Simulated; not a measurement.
# Li3Ru2: one candidate of a structure search, part 4 of 4

The task: take a trial cell of Li3Ru2 to zero force and stress.

DFT PBE, scalar-relativistic, plane waves, PAW.

### Step 8. Relaxation repeated from the relaxed cell

File input.yaml:

```yaml
crystal:
  lattice:
    - [4.2648408233, 0.0, 0.0]
    - [0.0, 4.2648408233, 0.0]
    - [0.0, 0.0, 7.473466144]
  atoms:
    - { symbol: Li, position: [0.0, 0.0, 0.2239040538] }
    - { symbol: Li, position: [0.0, 0.0, 0.7760959462] }
    - { symbol: Li, position: [0.5, 0.5, 0.0] }
    - { symbol: Ru, position: [0.0, 0.5, 0.0], spin: 1.22 }
    - { symbol: Ru, position: [0.5, 0.0, 0.0], spin: 1.22 }
basis:
  ecutwfc: 420
kpoints:
  mp_grid: { grid: [10, 10, 6] }
hamiltonian:
  xc: pbe
scf:
  occupations: { method: gaussian, width: 0.1 }
output:
  forces: true
  stress: true
  eigenvalues: true
  populations: true
  write_density: true
  write_potential: true
  elf: true
  volumetric_format: npy
magnetization:
  spin_polarized: true
relax:
  adjacent_minimum: "off"
  f_tol: 0.01
  max_steps: 80
  cell: { stress_tol: 0.05 }
```

Launch:

```console
$ dft run input.yaml --threads 1 --pin off --max-ram 2048MiB --backend cpu --events-out ev --progress --plain --runs-dir out
```

The log of the run:

```text
Warning: RAYON_NUM_THREADS=1 ignored (pool sized by the plan → 1); use --threads N
Engine: dft, aarch64-unknown-linux-gnu
Pseudopotentials: kind: paw
Pseudopotential: Li, paw, valence charge 3, recommended cutoff 420 eV (normal), Li.paw
Pseudopotential: Ru, paw, valence charge 16, recommended cutoff 420 eV (normal), Ru.paw
Functional definition: PBE
  parameter kappa = 0.804
  parameter beta = 0.06672455060314922
  exchange = pbe_x(kappa = kappa, mu = beta*pi^2/3)
  correlation = pbe_c(beta = beta)
Crystal: 5 atoms, lattice volume = 135.934 Å³
Basis set: ecut = 420 eV, 2641 PW (Γ), exchange–correlation on 60×60×100 points (8 copies of the dense FFT grid, shifted against one another)
Bands: 27, of which v1, the nominal top of the filled ones, is band 21 counted from 1 (20 counted from 0)
Symmetry: 16 space group operations
Space group: P4/mmm (ITA 123), of the structure as read, at distance tolerance 5.1e-5 Å
Magnetic group: BNS 123.339 (UNI 999), of the structure as read, at distance tolerance 5.1e-5 Å
k-points: 84 of 600
Non-local potential: Li, projectors of the file, l = 0: 3, l = 1: 2, l = 2: 1
Non-local potential: Ru, projectors of the file, l = 0: 3, l = 1: 2, l = 2: 2, l = 3: 1
PAW form: soft (Blöchl's): semilocal exchange-correlation on the pseudo side does not see the compensation charge
PAW one-centre angular grid: Li, 110 points (default); XC on 64 Gauss nodes
PAW one-centre angular grid: Ru, 590 points (default); XC on 64 Gauss nodes
Initial density: superposition of atomic densities (chi_scale 0.1, normalization cell, long waves kept (reshape's long-wave potential 0.12 eV rms))
Starting moments: Σ|m| = 2.44 μB on 2 of 5 sites
Initial wavefunctions: pseudopotential atomic-orbital guess
Functional: x = pbe(κ = 0.804, μ = 0.2195149727645171), c = pbe(β = 0.06672455060314922)
SCF iter   1: F=—  HF=-12367.664332 eV  |F-HF|=—  |Δ(HF+E_count)|=         —  Δρ=3.06e-2 (↑2.65e-2 ↓3.06e-2)  dr2=5.94e0  dr2_m=1.11e-1  M=2.327 μB ∫|m|=2.390 μB  β_m=0.30  ethr=3.10e-3  ⟨swp⟩=6.2  Hψ=19419  notcnv=0
Mixer restart at iter 1: flushing history
preconditioner: auto → none  [metal: Δε(μ)=0.004 eV  Ē_g=4.002 eV  σ=0.100 eV  W_gap=0.02  n_scr=20 (ndim 8)  ℏωp=13.9 eV  f_vac=0.229  D(μ)=6.22/eV (n_scr^D=46)  sad-step TF]
SCF iter   2: F=—  HF=-12366.233292 eV  |F-HF|=—  |Δ(HF+E_count)|=    1.43e0  Δρ=1.98e-2 (↑1.45e-2 ↓1.98e-2)  dr2=2.89e0  dr2_m=6.86e-2  M=2.423 μB ∫|m|=2.482 μB  β_m=0.48  ethr=3.10e-3  ⟨swp⟩=2.0  Hψ=8354  notcnv=0  defer=135
SCF iter   3: F=—  HF=-12365.378694 eV  |F-HF|=—  |Δ(HF+E_count)|=   8.55e-1  Δρ=1.11e-2 (↑8.16e-3 ↓1.11e-2)  dr2=7.89e-1  dr2_m=2.01e-2  M=2.322 μB ∫|m|=2.509 μB  β_m=0.43  ethr=3.10e-3  ⟨swp⟩=3.1  Hψ=8154  notcnv=0  defer=135
SCF iter   4: F=—  HF=-12365.249598 eV  |F-HF|=—  |Δ(HF+E_count)|=   1.29e-1  Δρ=4.20e-3 (↑4.20e-3 ↓4.06e-3)  dr2=5.45e-2  dr2_m=1.12e-2  M=2.393 μB ∫|m|=2.578 μB  β_m=0.68  ethr=1.92e-3  ⟨swp⟩=2.3  Hψ=8040  notcnv=0  defer=152
SCF iter   5: F=—  HF=-12365.298605 eV  |F-HF|=—  |Δ(HF+E_count)|=         —  Δρ=5.30e-3 (↑5.30e-3 ↓5.24e-3)  dr2=5.25e-3  dr2_m=3.38e-2  M=2.729 μB ∫|m|=2.985 μB  β_m=0.68  ethr=1.33e-4  ⟨swp⟩=2.5  Hψ=8359  notcnv=0  defer=156
Mixer restart at iter 5: flushing history
SCF iter   6: F=—  HF=-12365.295321 eV  |F-HF|=—  |Δ(HF+E_count)|=   3.28e-3  Δρ=3.04e-3 (↑3.04e-3 ↓2.74e-3)  dr2=1.03e-3  dr2_m=1.03e-2  M=2.803 μB ∫|m|=3.079 μB  β_m=0.84  ethr=1.28e-5  ⟨swp⟩=2.1  Hψ=6736  notcnv=0  defer=156
SCF iter   7: F=—  HF=-12365.297446 eV  |F-HF|=—  |Δ(HF+E_count)|=   2.13e-3  Δρ=1.81e-3 (↑7.98e-4 ↓1.81e-3)  dr2=1.83e-2  dr2_m=6.19e-4  M=2.849 μB ∫|m|=3.161 μB  β_m=0.64  ethr=2.52e-6  ⟨swp⟩=2.5  Hψ=8696  notcnv=0  defer=156
SCF iter   8: F=—  HF=-12365.295370 eV  |F-HF|=—  |Δ(HF+E_count)|=   2.08e-3  Δρ=9.15e-4 (↑9.15e-4 ↓3.18e-4)  dr2=2.18e-3  dr2_m=2.77e-4  M=2.888 μB ∫|m|=3.195 μB  β_m=0.52  ethr=2.52e-6  ⟨swp⟩=2.5  Hψ=8853  notcnv=0  defer=156
SCF iter   9: F=—  HF=-12365.294918 eV  |F-HF|=—  |Δ(HF+E_count)|=   4.52e-4  Δρ=1.87e-4 (↑1.87e-4 ↓1.81e-4)  dr2=1.08e-5  dr2_m=3.62e-5  M=2.889 μB ∫|m|=3.202 μB  β_m=0.73  ethr=2.52e-6  ⟨swp⟩=2.0  Hψ=6466  notcnv=0  defer=156
SCF iter  10: F=—  HF=-12365.294947 eV  |F-HF|=—  |Δ(HF+E_count)|=   2.90e-5  Δρ=6.08e-5 (↑5.49e-5 ↓6.08e-5)  dr2=1.88e-6  dr2_m=3.56e-6  M=2.892 μB ∫|m|=3.209 μB  β_m=0.74  ethr=2.64e-8  ⟨swp⟩=2.0  Hψ=8036  notcnv=0  defer=156
SCF iter  11: F=—  HF=-12365.294949 eV  |F-HF|=—  |Δ(HF+E_count)|=   1.52e-6  Δρ=1.42e-5 (↑1.24e-5 ↓1.42e-5)  dr2=2.57e-7  dr2_m=1.81e-7  M=2.894 μB ∫|m|=3.212 μB  β_m=0.67  ethr=4.59e-9  ⟨swp⟩=2.0  Hψ=7583  notcnv=0  defer=156
SCF iter  12: F=—  HF=-12365.294949 eV  |F-HF|=—  |Δ(HF+E_count)|=   5.90e-8  Δρ=4.31e-6 (↑3.51e-6 ↓4.31e-6)  dr2=1.25e-8  dr2_m=1.20e-8  M=2.894 μB ∫|m|=3.212 μB  β_m=0.83  ethr=6.27e-10  ⟨swp⟩=2.1  Hψ=6632  notcnv=0  defer=156
SCF iter  13: F=-12365.294949 eV  HF=-12365.294949 eV  |F-HF|=3.33e-10  |Δ(HF+E_count)|=   2.61e-8  Δρ=1.18e-6 (↑6.57e-7 ↓1.18e-6)  dr2=9.63e-10  dr2_m=7.12e-10  M=2.894 μB ∫|m|=3.212 μB  ethr=3.05e-11  ⟨swp⟩=9.7  Hψ=29394  notcnv=0
SCF 1 converged in 13 iterations: F = -12365.294949 eV  dr2 = 9.63e-10
relax step   1: F+E_penalty+E_count = -12365.29494877 eV  Δ(F+E_penalty+E_count) = +0.000e0 eV  max|allowed force component| = 2.330e-3 eV/Å  Δτ_max = 0.0000 Å  P = +0.017 GPa  Ω = 135.934 Å³  (13 SCF iters, dr2 threshold 1.00e-7 eV, accepted)
Initial density: handed on by an earlier stage of this run
Starting moments: Σ|m| = 2.44 μB on 2 of 5 sites; this step starts from the density that it was given
Initial wavefunctions: pseudopotential atomic-orbital guess (no wavefunctions were taken with the density)
iter 1 solved again at ethr=1.57e-7 eV; its pass at ethr=3.10e-3 eV (dr2=6.45e-5 eV) is discarded
SCF iter   1: F=—  HF=-12365.294949 eV  |F-HF|=—  |Δ(HF+E_count)|=         —  Δρ=1.17e-6 (↑8.60e-7 ↓1.17e-6)  dr2=7.99e-10  dr2_m=9.48e-10  M=2.894 μB ∫|m|=3.212 μB  β_m=0.65  ethr=1.57e-7  ⟨swp⟩=3.5  Hψ=30791  notcnv=0
eigensolver tolerance schedule: the retry pair's looser diagonalisation over-reported the residual by 80734.98 of it (diagonalisation noise at an unbounded share of the residual, at the tolerance the schedule requests for it); recorded, not acted on — ethr = c·dr2/N_el stays at c = 1.0e-1
preconditioner: auto → none  [metal: Δε(μ)=0.009 eV  Ē_g=3.701 eV  σ=0.100 eV  W_gap=0.05  n_scr=6 (ndim 8)  ℏωp=13.9 eV  f_vac=0.358  D(μ)=5.06/eV (n_scr^D=38)]
SCF iter   2: F=—  HF=-12365.294949 eV  |F-HF|=—  |Δ(HF+E_count)|=   2.29e-8  Δρ=4.34e-7 (↑4.10e-7 ↓4.34e-7)  dr2=2.40e-10  dr2_m=1.66e-10  M=2.894 μB ∫|m|=3.212 μB  β_m=0.49  ethr=1.95e-12  ⟨swp⟩=3.9  Hψ=12194  notcnv=0
SCF iter   3: F=—  HF=-12365.294949 eV  |F-HF|=—  |Δ(HF+E_count)|=  2.86e-10  Δρ=3.07e-7 (↑2.37e-7 ↓3.07e-7)  dr2=4.53e-11  dr2_m=7.91e-11  M=2.894 μB ∫|m|=3.212 μB  β_m=0.54  ethr=1.00e-12  ⟨swp⟩=2.0  Hψ=6156  notcnv=0
SCF iter   4: F=—  HF=-12365.294949 eV  |F-HF|=—  |Δ(HF+E_count)|=  1.46e-10  Δρ=1.44e-7 (↑8.83e-8 ↓1.44e-7)  dr2=2.45e-11  dr2_m=1.41e-11  M=2.894 μB ∫|m|=3.212 μB  β_m=0.54  ethr=1.00e-12  ⟨swp⟩=2.3  Hψ=6384  notcnv=0
SCF iter   5: F=-12365.294949 eV  HF=-12365.294949 eV  |F-HF|=1.27e-11  |Δ(HF+E_count)|=  6.55e-11  Δρ=8.44e-8 (↑3.05e-8 ↓8.44e-8)  dr2=2.04e-11  dr2_m=2.59e-12  M=2.894 μB ∫|m|=3.212 μB  ethr=1.00e-12  ⟨swp⟩=5.1  Hψ=21742  notcnv=0
SCF 2 converged in 5 iterations: F = -12365.294949 eV  dr2 = 2.04e-11
relax step   2: F+E_penalty+E_count = -12365.29494877 eV  Δ(F+E_penalty+E_count) = -5.894e-10 eV  max|allowed force component| = 2.333e-3 eV/Å  Δτ_max = 0.0000 Å  P = +0.017 GPa  Ω = 135.934 Å³  stress off target by 4.75e-2 GPa  SCF on the basis re-selected at this cell (its energy is not comparable with the rows above)  (5 SCF iters)
basis re-selected at this cell: Δ(F+E_penalty+E_count) = -5.894e-10 eV, ΔP = -0.000 GPa vs the last step (what re-selecting the basis moved, of the pressure what is left beyond the Pulay correction that the steps carried, after the strain that the cell walked since its last selection, with what the two solves' SCF thresholds leave and, on support functions, any second-order correction that the steps lacked; it is no measure of the basis error at this ecutwfc). This SCF's stress stands 4.75e-2 GPa from its target on what of the cell is left free (relax.cell.stress_tol is 5.00e-2 GPa) and its largest allowed force component is 2.33e-3 eV/Å (relax.f_tol is 1.00e-2 eV/Å): within both
SCF converged after 5 iterations
Magnetization: 2.8944 μB (21.9472 up, 19.0528 down)
Absolute magnetization: 3.2120 μB (∫|ρ↑−ρ↓|, with the PAW one-centre terms)
Spin contamination: 0.0840 ħ² per cell (⟨S²⟩ above its minimum at these occupations)
Per-site moments (μB) at R_I (Å): [(-0.013538638090682864, 1.1181171040085802), (-0.013538638090682866, 1.1181171040085802), (0.008249746374071741, 0.8796234198056251), (1.1052239009698364, 0.8796234198056251), (1.105223900969836, 0.8796234198056251)]
Free energy (F): -12365.294949 eV
Harris-Foulkes:  -12365.294949 eV  (|F-HF|=1.27e-11)
Internal energy: -12365.269641 eV  (E = F + TS)
E sigma→0 (E₀):  -12365.282295 eV
Entropy (-TS):   -0.025308 eV (-5.062 meV/atom)
Fermi energy:    3.388128 eV
--- Per-component energies (eV) ---
  E_band       = -945.876776
  E_kinetic    = 1098.705855
  E_local      = -8470.719454  (includes V_loc(G=0)·N_el)
  E_nonlocal   = 597.037601
  E_hartree    = 3415.106016
  E_xc         = -408.150146
  E_vxc        = -512.661413  (∫ρ·V_xc dr)
  E_paw        = -6989.211122  (= ΣΔE_a)
  E_vpaw       = -488.450618  (= ΣTr[D̂ρ^β])
  E_aug_tail   = -0.000308  (compensation charges beyond the density's cutoff)
  E_ewald      = -1608.038084
  E_smearing   = -0.025308  (= −TS)
  E_closure    = 0.000000  (closes the sum)
  Σ components = -12365.294949   (vs F -12365.294949, Δ=0.00e0)
--- Forces (eV/Å), atoms counted from 1 ---
  atom   1  Li     0.00000000     0.00000000    -0.00233338
  atom   2  Li     0.00000000     0.00000000     0.00233338
  atom   3  Li     0.00000000    -0.00000000     0.00000000
  atom   4  Ru     0.00000000     0.00000000     0.00000000
  atom   5  Ru     0.00000000     0.00000000     0.00000000
  max |Σ_I F_I| component: 6.39e-29 eV/Å
--- Stress (GPa, compression-positive) ---
        0.001580       0.000000       0.000000
        0.000000       0.001580       0.000000
        0.000000       0.000000       0.047459
  P = ⅓ Tr σ = 0.0169 GPa (0.169 kbar)
--- Band table (eV; the first three rows and the last of 168) ---
  k-point 0 ↑: bands = ["-68.6334", "-68.6065", "-42.6360", "-42.6357", "-41.4099", "-38.7866", "-38.7866", "-38.6849", "-38.6534", "-38.6187", "-38.6187", "-0.6910", "0.6076", "0.8554", "1.4750", "1.4750", "1.6051", "2.9122", "3.0179", "3.0179", "3.3793", "3.4462", "4.7352", "4.9820", "6.2666", "6.2666", "9.8061"]
  k-point 1 ↑: bands = ["-68.6334", "-68.6065", "-42.6360", "-42.6357", "-41.4099", "-38.7866", "-38.7866", "-38.6850", "-38.6534", "-38.6187", "-38.6187", "-0.6868", "0.6076", "0.8639", "1.4743", "1.4743", "1.6292", "2.9136", "3.0179", "3.0179", "3.1570", "3.4462", "4.7352", "5.3220", "6.2776", "6.2776", "9.4235"]
  k-point 2 ↑: bands = ["-68.6334", "-68.6065", "-42.6360", "-42.6358", "-41.4099", "-38.7866", "-38.7866", "-38.6849", "-38.6534", "-38.6188", "-38.6188", "-0.6785", "0.6076", "0.8813", "1.4729", "1.4729", "1.6920", "2.8088", "2.9164", "3.0177", "3.0177", "3.4462", "4.7352", "5.9903", "6.3001", "6.3001", "8.6674"]
  k-point 83 ↓: bands = ["-67.6245", "-67.6245", "-42.6580", "-42.6558", "-41.5262", "-37.7568", "-37.7096", "-37.6449", "-37.5641", "-37.4982", "-37.4982", "0.6969", "0.6969", "1.6785", "1.9027", "2.8583", "2.8583", "3.4715", "3.4715", "3.9447", "4.3174", "4.5172", "5.5174", "5.7565", "5.7565", "6.7316", "6.7316"]
--- Relaxed structure (1 steps of the walk, 1 accepted, 1 SCFs on fresh bases) ---
  F+E_penalty+E_count = -12365.29494877 eV   max|allowed force component| = 2.333e-3 eV/Å   (the final SCF, on the basis selected at the relaxed cell)
  cell:  # Å, volume = 135.9339 Å³
    - [4.2648408233, 0.0, 0.0]
    - [0.0, 4.2648408233, 0.0]
    - [0.0, 0.0, 7.473466144]
  atoms:
    - { symbol: Li, position: [0.0, 0.0, 0.22390405380000003] }
    - { symbol: Li, position: [0.0, 0.0, 0.7760959462] }
    - { symbol: Li, position: [0.5, 0.5, 0.0] }
    - { symbol: Ru, position: [0.0, 0.5, 0.0] }
    - { symbol: Ru, position: [0.5, 0.0, 0.0] }
--- Löwdin populations: 5 sites ---
  site symbol       q [e]    m [muB]
     0     Li      2.4743    -0.0557
     1     Li      2.4743    -0.0557
     2     Li      2.4511    -0.0290
     3     Ru     16.5913     1.5508
     4     Ru     16.5913     1.5508
  spilling = 0.010188 (of n_electrons = 41.000000)
```

Wall time 90 s (1 thread of Arm Neoverse V1, shared host); peak memory 0.7 GiB.

Relaxation path:

| step | energy from step 1 (eV/cell) | largest force component (eV/Å) | pressure (GPa) | volume (Å³) |
| --- | --- | --- | --- | --- |
| 1 | 0.0000 | 0.0023 | 0.02 | 135.93 |
| 2 | 0.0000 | 0.0023 | 0.02 | 135.93 |

Step 1 is the start. Step 2 repeats the geometry before it on a plane-wave basis chosen anew for that cell, so its energy need not be comparable with the rows above.

|  | before | after | change |
| --- | --- | --- | --- |
| a (Å) | 4.265 | 4.265 | 0.0 % |
| b (Å) | 4.265 | 4.265 | 0.0 % |
| c (Å) | 7.473 | 7.473 | 0.0 % |
| volume (Å³/atom) | 27.19 | 27.19 | 0.0 % |
| shortest distance (Å) | 2.132 | 2.132 | 0.0 % |
| space group (0.01 Å) | P4/mmm | P4/mmm | same |

Forces and stress were held to the start's 16 operations: a distortion of lower symmetry was not tested.

By site:

```tsv
atom	moment in the atom's sphere (μB)	Löwdin electrons
Li1	-0.01	2.47
Li2	-0.01	2.47
Li3	0.01	2.45
Ru4	1.11	16.59
Ru5	1.11	16.59
```

The Löwdin counts miss 0.42 of the 41 electrons, which the atomic orbitals do not span, so they are no charges.

Density in a lattice plane of the grid's cell (edges 4.26 and 7.47 Å, at 0.000 of the third edge), which holds Li and Ru.

Values in e/Å³, 12 rows by 6 columns:
```
 0.10  0.15  0.99  4.49  0.99  0.15
 2.25  0.11  0.17  0.27  0.17  0.11
 6.80  0.13  0.05  0.05  0.05  0.13
 0.05  0.02  0.02  0.02  0.02  0.02
 0.00  0.01  0.01  0.01  0.01  0.01
 0.00  0.00  0.00  0.00  0.00  0.00
 0.00  0.01  0.01  0.01  0.01  0.01
 0.05  0.02  0.02  0.02  0.02  0.02
 6.80  0.13  0.05  0.05  0.05  0.13
 2.25  0.11  0.17  0.27  0.17  0.11
 0.10  0.15  0.99  4.49  0.99  0.15
 0.11  0.18  3.06 10.16  3.06  0.18
```
Columns run along the first of these edges and rows up along the second, over one cell in 6 and 12 even steps from the bottom left corner. Atoms in the plane (fractional): Li at (0.00, 0.22), Li at (0.00, 0.78), Ru at (0.50, 0.00).

ELF in the same plane.

Ten even steps from '0' (0.01) to '9' (0.98):
```
33223665663223
01222455542221
21023333333201
98103332333018
99102333332019
74002333332004
00001222221000
00000111110000
00000000000000
00000000000000
00000000000000
00000111110000
00001222221000
74002333332004
99102333332019
98103332333018
21023333333201
01222455542221
33223665663223
33213651563123
```
Columns run along the first of these edges and rows up along the second, over one cell in 14 and 20 even steps from the bottom left corner. Atoms in the plane (fractional): Li at (0.00, 0.22), Li at (0.00, 0.78), Ru at (0.50, 0.00).

Both are smooth fields of the valence electrons: close to the nuclei they are not physical.

Spin density (up less down) in a lattice plane of the grid's cell (edges 4.26 and 7.47 Å, at 0.000 of the third edge), which holds Li and Ru.

Values in e/Å³, 12 rows by 6 columns:
```
-0.01  0.01  0.13  0.39  0.13  0.01
 0.00  0.00  0.02  0.05  0.02  0.00
-0.01  0.00  0.00  0.00  0.00  0.00
 0.00  0.00  0.00  0.00  0.00  0.00
 0.00  0.00  0.00  0.00  0.00  0.00
 0.00  0.00  0.00  0.00  0.00  0.00
 0.00  0.00  0.00  0.00  0.00  0.00
 0.00  0.00  0.00  0.00  0.00  0.00
-0.01  0.00  0.00  0.00  0.00  0.00
 0.00  0.00  0.02  0.05  0.02  0.00
-0.01  0.01  0.13  0.39  0.13  0.01
-0.01  0.02  0.48  0.82  0.48  0.02
```
Columns run along the first of these edges and rows up along the second, over one cell in 6 and 12 even steps from the bottom left corner. Atoms in the plane (fractional): Li at (0.00, 0.22), Li at (0.00, 0.78), Ru at (0.50, 0.00).

### Step 9. What came out

The summary covers parts 1 to 4. Changes of volume or cell count from the first structure of part 1.

```
                              quantity                                                                      value
symmetry at the end (tolerance 0.05 Å)                                               space group P4/mmm (No. 123)
                     conventional cell  a = 4.265 Å, b = 4.265 Å, c = 7.473 Å, α = 90.00°, β = 90.00°, γ = 90.00°
                                volume                                                              27.19 Å³/atom
              energy over the elements                                                              +1.23 eV/atom
                       gap on the mesh                                                               none (metal)
                          total moment                                                               2.89 μB/cell
```

In words: The space group P4/mmm (No. 123) is kept, and the volume per atom grows by 87.2 % from the first guess. The formation energy is positive, so the separate elements lie lower. No finished test with a distortion of lower symmetry is shown, so the end may be a saddle point. Other magnetic orders were not searched.
